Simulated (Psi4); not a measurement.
**DLPNO-MP2/def2-SVP (density fitting, core potential, density fitting for correlation, pno convergence normal) run of SnCl2 (SMILES [Cl][Sn][Cl])**

What is the energy change on altering one bond length of SnCl2 at DLPNO-MP2/def2-SVP (density fitting, core potential, density fitting for correlation, pno convergence normal)? 

Program for the calculation: Psi4 1.11.

4 further runs of the same task are left out: 2 that didn't finish, 2 set aside as unsound or not needed.

**1. Starting point**

SnCl2: 3 atoms, total charge 0, spin state singlet. As SMILES, `[Cl][Sn][Cl]`. Geometry: a GFN2-xTB relaxation, a rough one for these elements and not checked as a minimum.

Bond lengths: Sn1–Cl2 2.378 Å, Sn1–Cl3 2.377 Å. Angles: Cl2–Sn1–Cl3 99.5°.

**2. A single-point energy at DLPNO-MP2/def2-SVP (density fitting, core potential, density fitting for correlation, pno convergence normal)**

Input file job.dat:

```
memory 1600 mb

molecule {
  0 1
  Sn
  Cl 1 r2
  Cl 1 r3 2 a3

  r2 = 2.377849
  r3 = 2.377479
  a3 = 99.53792
  symmetry c1
}

set {
  basis           def2-SVP
  scf_type        df
  num_frozen_docc 14
  pno_convergence normal
}

energy_value, wavefunction = energy('dlpno-mp2', return_wfn=True)
```

Run with:

```bash
$ psi4 -n 1 job.dat job.out
```

job.out:

```text
[...]
    !!!  WARNING: ECP capability is in beta. Please check occupations closely.  !!!
[...]
  Running in c1 symmetry.
[...]
  Nuclear repulsion =  208.601249048363059
[...]
  Multiplicity = 1
[...]
  Nalpha       = 28
  Nbeta        = 28
[...]
    Number of basis functions: 62
[...]
   @DF-RHF iter   1: -1132.12637383841093   -1.71768e+00   4.10257e-03 DIIS/ADIIS
[...]
    Orbital Energies [Eh]
    ---------------------
    Doubly Occupied:
       1A   -104.768471     2A   -104.768400     3A    -10.530946
       4A    -10.530878     5A     -8.005097     6A     -8.005030
       7A     -8.003205     8A     -8.003138     9A     -8.002901
      10A     -8.002834    11A     -5.924887    12A     -4.115260
      13A     -4.111075    14A     -4.107757    15A     -1.383102
      16A     -1.379734    17A     -1.378683    18A     -1.376087
      19A     -1.370994    20A     -1.063024    21A     -1.044108
      22A     -0.619729    23A     -0.491816    24A     -0.468216
      25A     -0.461575    26A     -0.442429    27A     -0.433508
      28A     -0.371962
[...]
  @DF-RHF Final Energy: -1132.16961261384427
   => Energetics <=
    Nuclear Repulsion Energy =            208.6012490483630586
    One-Electron Energy =               -2063.2120305857047242
    Two-Electron Energy =                 722.4411689234973437
    Total Energy =                      -1132.1696126138442651
[...]
 Multipole Moments:
 ------------------------------------------------------------------------------------
     Multipole            Electronic (a.u.)      Nuclear  (a.u.)        Total (a.u.)
 ------------------------------------------------------------------------------------
 L = 1.  Multiply by 2.5417464519 to convert [e a0] to [Debye]
 Dipole X            :         30.6844379          -29.6177403            1.0666976
 Dipole Y            :         25.9646264          -25.0611216            0.9035048
 Dipole Z            :         -0.0000000            0.0000000           -0.0000000
 Magnitude           :                                                    1.3979144
[...]
  @LMP2 iter   5:  -0.345543404945 -1.170e-07  9.602e-07
[...]
```

It took 3.6 s on 1 thread of Intel Xeon Platinum 8259CL at 2.50GHz (Skylake/Cascade Lake), shared host; peak memory 0.24 GiB.

**3. The distorted shape, same level**

Input file cl2sn.py:

```python
import psi4

psi4.set_memory(1600000000)
psi4.set_num_threads(1)
psi4.core.set_output_file('run.log', False)

molecule = psi4.geometry("""
Sn    -1.260440     0.001142    -2.105044
Cl     1.812600    -0.019020     0.521020
Cl    -3.082860     0.034482    -0.578584
symmetry c1
""")

psi4.set_options({
    'reference': 'rhf',
    'scf_type': 'df',
    'num_frozen_docc': 14,
    'pno_convergence': 'normal',
})

result, w = psi4.energy('dlpno-mp2/def2-SVP', return_wfn=True)
print(f'dlpno-mp2/def2-SVP energy: {result:.10f} Eh')
```

Run with:

```bash
$ python cl2sn.py
```

run.log:

```text
[...]
    !!!  WARNING: ECP capability is in beta. Please check occupations closely.  !!!
[...]
  Running in c1 symmetry.
[...]
  Nuclear repulsion =  162.683326693655886
[...]
  Multiplicity = 1
[...]
  Nalpha       = 28
  Nbeta        = 28
[...]
    Number of basis functions: 62
[...]
   @DF-RHF iter   1: -1131.95083343614829   -1.95725e+00   5.39511e-03 ADIIS/DIIS
[...]
    Orbital Energies [Eh]
    ---------------------
    Doubly Occupied:
       1A   -104.836125     2A   -104.622189     3A    -10.597695
       4A    -10.380382     5A     -8.071671     6A     -8.069645
       7A     -8.069464     8A     -7.854759     9A     -7.853298
      10A     -7.853275    11A     -6.014115    12A     -4.202942
      13A     -4.200372    14A     -4.196249    15A     -1.468381
      16A     -1.467670    17A     -1.463774    18A     -1.463188
      19A     -1.460270    20A     -1.114523    21A     -0.883616
      22A     -0.664129    23A     -0.509296    24A     -0.509246
      25A     -0.484591    26A     -0.305809    27A     -0.305758
      28A     -0.286777
[...]
  @DF-RHF Final Energy: -1132.04179400302564
   => Energetics <=
    Nuclear Repulsion Energy =            162.6833266936558857
    One-Electron Energy =               -1971.0318260333583567
    Two-Electron Energy =                 676.3067053366766004
    Total Energy =                      -1132.0417940030256432
[...]
 Multipole Moments:
 ------------------------------------------------------------------------------------
     Multipole            Electronic (a.u.)      Nuclear  (a.u.)        Total (a.u.)
 ------------------------------------------------------------------------------------
 L = 1.  Multiply by 2.5417464519 to convert [e a0] to [Debye]
 Dipole X            :         19.0054804          -15.7948355            3.2106449
 Dipole Y            :        -56.3086834           52.4569849           -3.8516985
 Dipole Z            :         -0.0000000            0.0000000           -0.0000000
 Magnitude           :                                                    5.0143616
[...]
  @LMP2 iter   6:  -0.342965496551 -1.863e-07  9.599e-07
[...]
```

Standard output:

```text
dlpno-mp2/def2-SVP energy: -1132.3847598059 Eh
```

Wall time 3.6 s (1 thread of Intel Xeon Platinum 8259CL at 2.50GHz (Skylake/Cascade Lake), shared host); peak memory 0.23 GiB.

**4. Outcome**

Level: DLPNO-MP2/def2-SVP (density fitting, core potential, density fitting for correlation, pno convergence normal), 14 core orbitals frozen.

| quantity | value |
| --- | --- |
| first shape: total energy | -1132.51516 Eh |
| first shape: HOMO energy (Hartree–Fock orbitals) | -10.12 eV |
| first shape: LUMO energy (Hartree–Fock orbitals) | -0.32 eV |
| first shape: HOMO–LUMO gap (Hartree–Fock orbitals) | 9.80 eV |
| first shape: correlation energy (14 core orbitals frozen) | -345.5 mEh |
| distorted shape: total energy | -1132.38476 Eh |
| distorted shape: HOMO energy (Hartree–Fock orbitals) | -7.80 eV |
| distorted shape: LUMO energy (Hartree–Fock orbitals) | -2.22 eV |
| distorted shape: HOMO–LUMO gap (Hartree–Fock orbitals) | 5.59 eV |
| distorted shape: correlation energy (14 core orbitals frozen) | -343.0 mEh |
| energy change with the Sn1–Cl2 bond stretched from 2.378 to 4.042 Å | 3.548 eV |

One bond (distorted shape) is far stretched, which a spin-restricted single reference describes badly; perturbation theory on it can break down and give far too much correlation. With the Sn1–Cl2 bond stretched from 2.378 to 4.042 Å the energy rises by 3.55 eV (82 kcal/mol). The first shape isn't relaxed at this level, so the change isn't measured from a minimum. A restricted reference can't describe the breaking bond well at this length.
